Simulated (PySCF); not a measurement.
# Si4H10: NMR shifts at several levels of theory

Aim: compute the NMR shifts of Si4H10 (`[SiH3][SiH]([SiH3])[SiH3]`) at several levels, and see how far they spread and what each costs.

Computed with PySCF 2.14.0, with density-fitted response routines of our own, on a single molecule in the gas phase. Atoms count from 0, in the outputs and in this text.

### 1 Starting geometry

14 atoms, charge 0, multiplicity 1; geometry from: GFN2-xTB. The atoms were then displaced at random by about 0.01 Å, so the start is not that level's minimum.

Bonds of the start (Å): Si0–Si1 2.31, Si1–Si2 2.32, Si1–Si3 2.29, Si0–H4 1.46, Si0–H5 1.47, Si0–H6 1.49, Si1–H7 1.49, Si2–H8 1.49, Si2–H9 1.45, Si2–H10 1.48, Si3–H11 1.47, Si3–H12 1.52, Si3–H13 1.46.

### 2 Geometry optimisation at PBE0-D3(BJ)/def2-SVP

The job: settings as JSON, then the geometry in Å.

```
{"job": {"xc": "PBE0", "basis": "def2-SVP", "d3": "d3bj", "grid": 1, "shake": 0.01, "kind": "geom"}, "charge": 0, "multiplicity": 1}
Si     0.013880     2.086940    -0.887210
Si     0.044560     0.157200     0.374830
Si     1.900950    -1.152050    -0.076700
Si    -1.906490    -1.039020     0.269760
H      1.200550     2.921250    -0.772820
H     -0.144440     1.805680    -2.319470
H     -1.119100     2.989800    -0.554750
H      0.203040     0.603980     1.783770
H      3.184820    -0.423220     0.106710
H      1.892070    -1.645180    -1.438020
H      2.009920    -2.335500     0.799300
H     -1.942490    -2.220890     1.147240
H     -3.143740    -0.240600     0.635600
H     -2.200700    -1.523460    -1.080960
```

Run with:

```console
OMP_NUM_THREADS=1 python probes_run.py task.json out
```

This one command runs all jobs of the session in turn.

The log of the run:

```text
step   0  E = -1163.10888792  max force = 0.023580
step   1  E = -1163.11572535  max force = 0.005616
step   2  E = -1163.11638993  max force = 0.001934
step   3  E = -1163.11657287  max force = 0.001110
step   4  E = -1163.11662976  max force = 0.001409
step   5  E = -1163.11669475  max force = 0.000930
step   6  E = -1163.11670736  max force = 0.000357
optimisation converged
```

Wall time 35 s (1 thread of Arm Neoverse V2, shared host); peak memory 0.51 GiB.

Relaxation path:

| step | energy from step 0 (eV) | largest force component (eV/Å) |
| --- | --- | --- |
| 0 | 0.0000 | 1.2125 |
| 1 | -0.1861 | 0.2888 |
| 2 | -0.2041 | 0.0995 |
| 3 | -0.2091 | 0.0571 |
| 4 | -0.2107 | 0.0725 |
| 5 | -0.2124 | 0.0478 |
| 6 | -0.2128 | 0.0184 |

Close pairs (by a distance rule), those that changed most:

| bond | before (Å) | after (Å) | change (Å) |
| --- | --- | --- | --- |
| Si1–Si3 | 2.291 | 2.343 | +0.052 |
| Si2–H9 | 1.448 | 1.496 | +0.048 |
| Si0–H4 | 1.455 | 1.495 | +0.040 |
| Si0–Si1 | 2.306 | 2.345 | +0.039 |
| Si3–H13 | 1.465 | 1.496 | +0.031 |
| Si1–Si2 | 2.316 | 2.344 | +0.028 |
| Si0–H5 | 1.468 | 1.496 | +0.028 |
| Si3–H11 | 1.472 | 1.496 | +0.023 |

The next job starts from the end point, and lists it.

| at the end point | value |
| --- | --- |
| point group (found at 0.08 Å tolerance) | C3v |
| rotational constants (GHz, main isotopes) | 1.888, 1.880, 1.048 |
| dipole moment (D) | 0.14 |

### 3 NMR shieldings: PBE0/pcSseg-1

The job: settings as JSON, then the geometry in Å.

```
{"job": {"kind": "nmr", "xc": "PBE0", "basis": "pcSseg-1", "pop": false}, "charge": 0, "multiplicity": 1}
Si     0.011643     2.000213    -0.817014
Si     0.075949     0.154813     0.628015
Si     1.881405    -1.215787     0.029479
Si    -1.915547    -1.055934     0.388046
H      1.269777     2.802247    -0.715784
H     -0.130612     1.503687    -2.221038
H     -1.153035     2.882981    -0.499586
H      0.228534     0.620982     2.044643
H      3.173027    -0.471861     0.149802
H      1.702988    -1.644881    -1.392510
H      1.940194    -2.432868     0.896221
H     -1.910556    -2.270258     1.261126
H     -3.101234    -0.214017     0.737329
H     -2.040667    -1.490110    -1.038213
```

Method: GIAO PBE0/pcSseg-1 NMR shielding, non-relativistic, gas phase.

The log of the run:

```text
coarse grid: 12696 points
cycle   1  E = -1163.4035653870  dE = -3.936e-01  |g| = 1.410e-01  |ddm| = 3.179e+00
cycle   2  E = -1163.4074471244  dE = -3.882e-03  |g| = 6.590e-02  |ddm| = 2.389e-01
cycle   3  E = -1163.4081555795  dE = -7.085e-04  |g| = 1.776e-02  |ddm| = 9.645e-02
cycle   4  E = -1163.4082619294  dE = -1.063e-04  |g| = 5.864e-03  |ddm| = 3.503e-02
cycle   5  E = -1163.4082742371  dE = -1.231e-05  |g| = 7.444e-04  |ddm| = 9.692e-03
cycle   6  E = -1163.4082743766  dE = -1.395e-07  |g| = 1.348e-04  |ddm| = 1.210e-03
final grid: 101424 points
cycle   7  E = -1163.4290670164  dE = -8.374e-06  |g| = 1.914e-03  |ddm| = 1.204e-02
cycle   8  E = -1163.4290671281  dE = -1.117e-07  |g| = 1.028e-03  |ddm| = 2.384e-03
cycle   9  E = -1163.4290673085  dE = -1.804e-07  |g| = 2.281e-04  |ddm| = 1.446e-03
cycle  10  E = -1163.4290673287  dE = -2.019e-08  |g| = 2.057e-05  |ddm| = 3.762e-04
cycle  11  E = -1163.4290673288  dE = -8.367e-11  |g| = 5.936e-06  |ddm| = 3.215e-05
converged SCF energy = -1163.4290673288

GIAO shielding tensors (ppm)
atom      isotropic    diamagn.    paramagn.     s11        s22        s33       span
  0 Si     453.656     880.209    -426.552    444.553    448.837    467.579     23.026
  1 Si     486.727     882.654    -395.927    479.150    479.820    501.210     22.061
  2 Si     453.750     880.165    -426.415    444.513    449.326    467.412     22.898
  3 Si     453.817     880.179    -426.362    444.092    449.568    467.790     23.698
  4 H       27.509      28.961      -1.452     23.864     25.434     33.229      9.365
  5 H       27.724      29.362      -1.637     24.571     25.947     32.655      8.084
  6 H       27.513      28.973      -1.460     23.857     25.466     33.215      9.358
  7 H       28.074      30.181      -2.107     24.865     24.876     34.483      9.618
  8 H       27.507      28.919      -1.412     23.857     25.446     33.218      9.361
  9 H       27.722      29.311      -1.589     24.562     25.952     32.653      8.091
 10 H       27.512      28.911      -1.399     23.858     25.453     33.225      9.367
 11 H       27.510      28.921      -1.412     23.849     25.454     33.227      9.378
 12 H       27.511      28.932      -1.420     23.866     25.443     33.225      9.359
 13 H       27.725      29.327      -1.602     24.568     25.952     32.654      8.086
```

It took 9.6 s on 1 thread of Arm Neoverse V2, shared host; peak memory 0.86 GiB.

Shifts follow as δ = σ(reference) − σ, with reference shieldings (ppm) from runs at the same level and on the same kind of geometry: 1H TMS 31.27, 29Si TMS 352.0. The references are single molecules in the gas phase. Atoms listed in one row are averaged.

| atoms | environment | σ (ppm) | δ (ppm) |
| --- | --- | --- | --- |
| H4, H5, H6, H8, H9 and 4 more | hydrogen on a silicon bonded to Si | 27.58 | 3.69 |
| H7 | hydrogen on a silicon bonded to 3 Si | 28.07 | 3.19 |
| Si0, Si2, Si3 | silicon bonded to Si, 3 H | 453.7 | -101.7 |
| Si1 | silicon bonded to 3 Si, H | 486.7 | -134.7 |

### 4 Nuclear shieldings: mPW1PW91/pcSseg-1

Same as in step 3 but for these lines:

```diff
@@ -1,2 +1,2 @@
-{"job": {"kind": "nmr", "xc": "PBE0", "basis": "pcSseg-1", "pop": false}, "charge": 0, "multiplicity": 1}
+{"job": {"kind": "nmr", "xc": "mPW1PW91", "basis": "pcSseg-1", "pop": false}, "charge": 0, "multiplicity": 1}
 Si     0.011643     2.000213    -0.817014
```

With the program's defaults for keys left out, this is: GIAO mPW1PW91/pcSseg-1 NMR shielding, non-relativistic, gas phase.

The log of the run:

```text
coarse grid: 12696 points
cycle   1  E = -1163.9543730336  dE = -3.968e-01  |g| = 1.349e-01  |ddm| = 3.178e+00
cycle   2  E = -1163.9583816587  dE = -4.009e-03  |g| = 6.342e-02  |ddm| = 2.507e-01
cycle   3  E = -1163.9591096315  dE = -7.280e-04  |g| = 1.845e-02  |ddm| = 9.944e-02
cycle   4  E = -1163.9592243677  dE = -1.147e-04  |g| = 5.756e-03  |ddm| = 3.534e-02
cycle   5  E = -1163.9592357471  dE = -1.138e-05  |g| = 6.997e-04  |ddm| = 9.379e-03
cycle   6  E = -1163.9592358692  dE = -1.222e-07  |g| = 1.382e-04  |ddm| = 1.188e-03
final grid: 101424 points
cycle   7  E = -1163.9766606436  dE = -7.871e-06  |g| = 7.976e-04  |ddm| = 1.226e-02
cycle   8  E = -1163.9766607357  dE = -9.211e-08  |g| = 3.433e-04  |ddm| = 1.523e-03
cycle   9  E = -1163.9766607692  dE = -3.350e-08  |g| = 1.245e-04  |ddm| = 6.863e-04
cycle  10  E = -1163.9766607735  dE = -4.317e-09  |g| = 1.241e-05  |ddm| = 1.985e-04
cycle  11  E = -1163.9766607736  dE = -5.866e-11  |g| = 5.002e-06  |ddm| = 3.687e-05
converged SCF energy = -1163.9766607736

GIAO shielding tensors (ppm)
atom      isotropic    diamagn.    paramagn.     s11        s22        s33       span
  0 Si     450.467     880.295    -429.827    441.396    445.779    464.226     22.830
  1 Si     483.784     882.849    -399.064    476.118    476.788    498.447     22.330
  2 Si     450.556     880.249    -429.693    441.354    446.257    464.059     22.705
  3 Si     450.627     880.264    -429.636    440.948    446.495    464.439     23.490
  4 H       27.588      29.041      -1.453     23.967     25.525     33.272      9.305
  5 H       27.801      29.467      -1.666     24.664     26.029     32.709      8.044
  6 H       27.592      29.054      -1.462     23.961     25.557     33.258      9.298
  7 H       28.164      30.290      -2.126     24.971     24.983     34.538      9.567
  8 H       27.587      28.999      -1.412     23.961     25.537     33.261      9.300
  9 H       27.799      29.415      -1.617     24.656     26.033     32.707      8.051
 10 H       27.591      28.990      -1.399     23.962     25.544     33.268      9.306
 11 H       27.589      29.000      -1.411     23.952     25.545     33.270      9.318
 12 H       27.591      29.012      -1.422     23.970     25.534     33.268      9.299
 13 H       27.801      29.432      -1.631     24.662     26.034     32.708      8.046
```

Run time: 9.6 s. Hardware: 1 thread of Arm Neoverse V2, shared host; peak memory 0.86 GiB.

Key values: δ Si0 -99.7, Si1 -133.0, H4 3.66, H7 3.15 ppm (means over like atoms).

### 5 Nuclear shieldings: WP04/pcSseg-1

Same as in step 4 but for these lines:

```diff
@@ -1,2 +1,2 @@
-{"job": {"kind": "nmr", "xc": "mPW1PW91", "basis": "pcSseg-1", "pop": false}, "charge": 0, "multiplicity": 1}
+{"job": {"kind": "nmr", "xc": "WP04", "basis": "pcSseg-1", "pop": false}, "charge": 0, "multiplicity": 1}
 Si     0.011643     2.000213    -0.817014
```

With the program's defaults for keys left out, this is: GIAO WP04/pcSseg-1 NMR shielding, non-relativistic, gas phase.

The log of the run:

```text
coarse grid: 12696 points
cycle   1  E = -1177.3082381197  dE = -4.518e-01  |g| = 2.631e-01  |ddm| = 3.258e+00
cycle   2  E = -1177.3181961083  dE = -9.958e-03  |g| = 1.041e-01  |ddm| = 4.653e-01
cycle   3  E = -1177.3192091740  dE = -1.013e-03  |g| = 1.108e-02  |ddm| = 9.977e-02
cycle   4  E = -1177.3192313527  dE = -2.218e-05  |g| = 6.522e-03  |ddm| = 2.453e-02
cycle   5  E = -1177.3192438070  dE = -1.245e-05  |g| = 9.479e-04  |ddm| = 1.036e-02
cycle   6  E = -1177.3192440644  dE = -2.574e-07  |g| = 2.913e-04  |ddm| = 1.720e-03
final grid: 101424 points
cycle   7  E = -1177.3405392088  dE = -5.009e-06  |g| = 2.665e-03  |ddm| = 1.545e-02
cycle   8  E = -1177.3405392231  dE = -1.430e-08  |g| = 2.188e-03  |ddm| = 5.848e-03
cycle   9  E = -1177.3405404818  dE = -1.259e-06  |g| = 3.120e-04  |ddm| = 3.323e-03
cycle  10  E = -1177.3405405196  dE = -3.781e-08  |g| = 3.319e-05  |ddm| = 5.103e-04
cycle  11  E = -1177.3405405199  dE = -2.522e-10  |g| = 7.266e-06  |ddm| = 5.179e-05
converged SCF energy = -1177.3405405199

GIAO shielding tensors (ppm)
atom      isotropic    diamagn.    paramagn.     s11        s22        s33       span
  0 Si     422.682     882.592    -459.910    411.557    416.625    439.863     28.306
  1 Si     442.462     886.095    -443.634    437.555    438.175    451.655     14.101
  2 Si     422.785     882.517    -459.732    411.573    417.052    439.730     28.157
  3 Si     422.858     882.537    -459.679    411.242    417.262    440.070     28.828
  4 H       28.349      29.998      -1.649     25.076     26.435     33.535      8.459
  5 H       28.542      30.934      -2.392     25.697     26.867     33.062      7.366
  6 H       28.352      30.023      -1.671     25.068     26.464     33.522      8.454
  7 H       28.921      31.331      -2.410     26.054     26.065     34.643      8.589
  8 H       28.348      29.945      -1.597     25.070     26.446     33.526      8.456
  9 H       28.540      30.868      -2.327     25.689     26.871     33.061      7.372
 10 H       28.350      29.910      -1.560     25.069     26.451     33.530      8.461
 11 H       28.349      29.924      -1.575     25.061     26.453     33.533      8.472
 12 H       28.351      29.966      -1.616     25.077     26.444     33.532      8.455
 13 H       28.544      30.888      -2.345     25.695     26.873     33.063      7.368
```

Wall time 9.5 s (1 thread of Arm Neoverse V2, shared host); peak memory 0.84 GiB.

In short: δ Si0 -84.1, Si1 -103.8, H4 3.15, H7 2.64 ppm (means over like atoms).

### 6 Shielding tensors: B97-2/pcSseg-1

Same as in step 5 but for these lines:

```diff
@@ -1,2 +1,2 @@
-{"job": {"kind": "nmr", "xc": "WP04", "basis": "pcSseg-1", "pop": false}, "charge": 0, "multiplicity": 1}
+{"job": {"kind": "nmr", "xc": "B97-2", "basis": "pcSseg-1", "pop": false}, "charge": 0, "multiplicity": 1}
 Si     0.011643     2.000213    -0.817014
```

With the program's defaults for keys left out, this is: GIAO B97-2/pcSseg-1 NMR shielding, non-relativistic, gas phase.

The log of the run:

```text
coarse grid: 12696 points
cycle   1  E = -1163.9666084527  dE = -3.982e-01  |g| = 1.207e-01  |ddm| = 3.188e+00
cycle   2  E = -1163.9706054934  dE = -3.997e-03  |g| = 5.528e-02  |ddm| = 2.580e-01
cycle   3  E = -1163.9713005581  dE = -6.951e-04  |g| = 2.154e-02  |ddm| = 1.042e-01
cycle   4  E = -1163.9714676263  dE = -1.671e-04  |g| = 4.889e-03  |ddm| = 3.883e-02
cycle   5  E = -1163.9714746914  dE = -7.065e-06  |g| = 7.020e-04  |ddm| = 7.725e-03
final grid: 101424 points
cycle   6  E = -1163.9840275799  dE = -2.425e-05  |g| = 4.892e-03  |ddm| = 1.619e-02
cycle   7  E = -1163.9840284772  dE = -8.974e-07  |g| = 1.680e-03  |ddm| = 2.925e-03
cycle   8  E = -1163.9840286407  dE = -1.635e-07  |g| = 2.065e-04  |ddm| = 1.145e-03
cycle   9  E = -1163.9840286561  dE = -1.538e-08  |g| = 3.302e-05  |ddm| = 3.583e-04
cycle  10  E = -1163.9840286564  dE = -2.572e-10  |g| = 4.644e-06  |ddm| = 5.035e-05
converged SCF energy = -1163.9840286564

GIAO shielding tensors (ppm)
atom      isotropic    diamagn.    paramagn.     s11        s22        s33       span
  0 Si     454.952     880.347    -425.396    445.864    450.205    468.787     22.922
  1 Si     486.695     882.962    -396.267    479.164    479.822    501.098     21.934
  2 Si     455.051     880.302    -425.250    445.841    450.685    468.628     22.787
  3 Si     455.113     880.315    -425.202    445.433    450.912    468.996     23.563
  4 H       27.686      29.184      -1.498     24.112     25.645     33.301      9.189
  5 H       27.898      29.641      -1.743     24.806     26.140     32.747      7.942
  6 H       27.690      29.197      -1.508     24.105     25.676     33.288      9.182
  7 H       28.275      30.413      -2.138     25.119     25.130     34.578      9.459
  8 H       27.685      29.141      -1.457     24.106     25.657     33.291      9.185
  9 H       27.896      29.590      -1.694     24.797     26.145     32.745      7.948
 10 H       27.689      29.131      -1.442     24.107     25.663     33.298      9.191
 11 H       27.687      29.141      -1.454     24.097     25.664     33.299      9.202
 12 H       27.689      29.155      -1.467     24.115     25.653     33.298      9.183
 13 H       27.898      29.606      -1.708     24.803     26.145     32.746      7.943
```

Wall time 9.4 s (1 thread of Arm Neoverse V2, shared host); peak memory 0.84 GiB.

In short: δ Si0 -97.6, Si1 -129.3, H4 3.62, H7 3.10 ppm (means over like atoms).

### 7 NMR shieldings: BHandHLYP/pcSseg-1

Same as in step 6 but for these lines:

```diff
@@ -1,2 +1,2 @@
-{"job": {"kind": "nmr", "xc": "B97-2", "basis": "pcSseg-1", "pop": false}, "charge": 0, "multiplicity": 1}
+{"job": {"kind": "nmr", "xc": "BHandHLYP", "basis": "pcSseg-1", "pop": false}, "charge": 0, "multiplicity": 1}
 Si     0.011643     2.000213    -0.817014
```

Method: GIAO BHandHLYP/pcSseg-1 NMR shielding, non-relativistic, gas phase.

The log of the run:

```text
coarse grid: 12696 points
cycle   1  E = -1163.8846828453  dE = -4.452e-01  |g| = 1.908e-01  |ddm| = 3.125e+00
cycle   2  E = -1163.8987200668  dE = -1.404e-02  |g| = 7.124e-02  |ddm| = 3.344e-01
cycle   3  E = -1163.9001403072  dE = -1.420e-03  |g| = 2.445e-02  |ddm| = 1.466e-01
cycle   4  E = -1163.9003394596  dE = -1.992e-04  |g| = 4.631e-03  |ddm| = 4.000e-02
cycle   5  E = -1163.9003455143  dE = -6.055e-06  |g| = 4.349e-04  |ddm| = 6.796e-03
final grid: 101424 points
cycle   6  E = -1163.9110522292  dE = -2.236e-06  |g| = 9.393e-04  |ddm| = 8.049e-03
cycle   7  E = -1163.9110523634  dE = -1.342e-07  |g| = 5.340e-04  |ddm| = 1.798e-03
cycle   8  E = -1163.9110524255  dE = -6.209e-08  |g| = 4.058e-05  |ddm| = 6.990e-04
cycle   9  E = -1163.9110524261  dE = -6.280e-10  |g| = 1.619e-05  |ddm| = 1.145e-04
converged SCF energy = -1163.9110524261

GIAO shielding tensors (ppm)
atom      isotropic    diamagn.    paramagn.     s11        s22        s33       span
  0 Si     455.156     879.171    -424.015    446.187    450.803    468.477     22.290
  1 Si     482.485     881.823    -399.338    474.831    475.512    497.111     22.280
  2 Si     455.262     879.123    -423.861    446.200    451.279    468.308     22.108
  3 Si     455.288     879.137    -423.849    445.728    451.444    468.691     22.963
  4 H       27.847      29.254      -1.407     24.270     25.796     33.475      9.205
  5 H       28.058      29.747      -1.690     24.948     26.292     32.933      7.986
  6 H       27.850      29.268      -1.418     24.263     25.827     33.461      9.197
  7 H       28.488      30.421      -1.933     25.345     25.357     34.761      9.416
  8 H       27.846      29.213      -1.367     24.265     25.808     33.465      9.200
  9 H       28.056      29.696      -1.640     24.940     26.296     32.931      7.992
 10 H       27.850      29.200      -1.351     24.264     25.814     33.471      9.207
 11 H       27.848      29.210      -1.363     24.256     25.816     33.472      9.216
 12 H       27.849      29.226      -1.377     24.272     25.804     33.471      9.199
 13 H       28.059      29.712      -1.654     24.946     26.297     32.932      7.987
```

Run time: 9.1 s. Hardware: 1 thread of Arm Neoverse V2, shared host; peak memory 0.86 GiB.

In short: δ Si0 -96.8, Si1 -124.1, H4 3.53, H7 2.96 ppm (means over like atoms).

### 8 Nuclear shieldings: CAM-B3LYP/pcSseg-1

Same as in step 7 but for these lines:

```diff
@@ -1,2 +1,2 @@
-{"job": {"kind": "nmr", "xc": "BHandHLYP", "basis": "pcSseg-1", "pop": false}, "charge": 0, "multiplicity": 1}
+{"job": {"kind": "nmr", "xc": "CAM-B3LYP", "basis": "pcSseg-1", "pop": false}, "charge": 0, "multiplicity": 1}
 Si     0.011643     2.000213    -0.817014
```

With the program's defaults for keys left out, this is: GIAO CAM-B3LYP/pcSseg-1 NMR shielding, non-relativistic, gas phase.

The log of the run:

```text
coarse grid: 12696 points
cycle   1  E = -1163.9111026616  dE = -4.437e-01  |g| = 1.862e-01  |ddm| = 3.148e+00
cycle   2  E = -1163.9228614419  dE = -1.176e-02  |g| = 8.394e-02  |ddm| = 3.225e-01
cycle   3  E = -1163.9246025126  dE = -1.741e-03  |g| = 2.162e-02  |ddm| = 1.435e-01
cycle   4  E = -1163.9247564346  dE = -1.539e-04  |g| = 4.708e-03  |ddm| = 3.892e-02
cycle   5  E = -1163.9247617786  dE = -5.344e-06  |g| = 6.094e-04  |ddm| = 6.879e-03
final grid: 101424 points
cycle   6  E = -1163.9410553715  dE = -2.345e-06  |g| = 9.856e-04  |ddm| = 7.109e-03
cycle   7  E = -1163.9410554830  dE = -1.115e-07  |g| = 5.584e-04  |ddm| = 1.535e-03
cycle   8  E = -1163.9410555306  dE = -4.760e-08  |g| = 3.257e-05  |ddm| = 6.020e-04
cycle   9  E = -1163.9410555311  dE = -5.048e-10  |g| = 1.679e-05  |ddm| = 1.230e-04
converged SCF energy = -1163.9410555311

GIAO shielding tensors (ppm)
atom      isotropic    diamagn.    paramagn.     s11        s22        s33       span
  0 Si     446.287     879.971    -433.683    437.044    441.351    460.466     23.422
  1 Si     473.060     882.498    -409.438    466.301    466.968    485.913     19.612
  2 Si     446.393     879.917    -433.524    437.040    441.843    460.297     23.257
  3 Si     446.428     879.932    -433.505    436.573    442.037    460.673     24.101
  4 H       27.687      29.117      -1.430     24.128     25.660     33.273      9.145
  5 H       27.893      29.694      -1.800     24.808     26.157     32.715      7.907
  6 H       27.691      29.134      -1.443     24.122     25.691     33.259      9.137
  7 H       28.273      30.231      -1.958     25.178     25.190     34.449      9.271
  8 H       27.686      29.074      -1.388     24.123     25.673     33.263      9.140
  9 H       27.892      29.640      -1.748     24.800     26.162     32.713      7.913
 10 H       27.690      29.058      -1.368     24.122     25.678     33.269      9.147
 11 H       27.688      29.069      -1.381     24.113     25.680     33.270      9.157
 12 H       27.689      29.089      -1.400     24.130     25.669     33.269      9.139
 13 H       27.894      29.657      -1.762     24.806     26.163     32.714      7.908
```

Wall time 13 s (1 thread of Arm Neoverse V2, shared host); peak memory 0.89 GiB.

Key values: δ Si0 -103.0, Si1 -129.6, H4 3.57, H7 3.06 ppm (means over like atoms).

[end of part 1 of 2]
